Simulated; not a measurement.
**BiTe3 (ReO3 type): a single-point run**

The task is a single-point run on BiTe3 (ReO3 type). The structure is shown as the input types it.

Program: an electronic-structure code. Level of theory: DFT PBE, scalar-relativistic, plane waves, PAW. These are calculated values, not measurements.

1 further run of the same task is left out (it didn't finish). Runs told in other sessions of the task aren't counted.

## (1) The system as given

It takes space group Pm-3m (No. 221, cubic). The conventional cell has a = 6.041 Å, b = 6.041 Å, c = 6.041 Å, α = 90.00°, β = 90.00°, γ = 90.00°. Bi (site symmetry m-3m) has 6 Te at 3.02 Å in its first shell of neighbours. Around Te (site symmetry 4/mmm) lie 2 Bi at 3.02 Å.

As a file:

```
CELL_PARAMETERS angstrom
6.04127 0.00000 0.00000
0.00000 6.04127 0.00000
0.00000 0.00000 6.04127
ATOMIC_POSITIONS crystal
Bi 0.00000 0.00000 0.00000
Te 0.50000 0.00000 0.00000
Te 0.00000 0.00000 0.50000
Te 0.00000 0.50000 0.00000
```

## (2) Running it

Contents of input.yaml:

```yaml
crystal:
  lattice:
    - [6.0412745303, 0.0, 0.0]
    - [0.0, 6.0412745303, 0.0]
    - [0.0, 0.0, 6.0412745303]
  atoms:
    - { symbol: Bi, position: [0.0, 0.0, 0.0] }
    - { symbol: Te, position: [0.5, 0.0, 0.0] }
    - { symbol: Te, position: [0.0, 0.0, 0.5] }
    - { symbol: Te, position: [0.0, 0.5, 0.0] }
basis:
  ecutwfc: 420
  ecutrho_ratio: 1
kpoints:
  mp_grid: { grid: [6, 6, 6] }
hamiltonian:
  xc: pbe
scf:
  occupations: { method: gaussian, width: 0.05 }
  max_iter: 50
output:
  forces: true
  stress: true
```

Launch:

```
$ dft run input.yaml --threads 2 --pin off --max-ram 2662MiB --backend cpu --events-out ev --progress --plain --runs-dir out
```

Q: Will this input give a usable result? If not, why, and what should change?

The run converged and reported no error, with warnings (cutoff below recommended). Its log warns: «basis.ecutrho_ratio = 1 (ecutrho = 420 eV) is below the records' recommended 1680 eV»

The suspect setting: basis.ecutrho_ratio is 1. The density cutoff must be at least four times the energy cutoff of the waves.

The test: set basis.ecutrho_ratio to 4.

Cost: of two timed runs behind this (inputs of 4 atoms), the shorter took 4 s of wall time and the longer 4.6 s, on 2 threads of Arm Neoverse V2. Among them: PBE single point, 4 s. The hosts were shared, so the times are rough. The program was a development build.
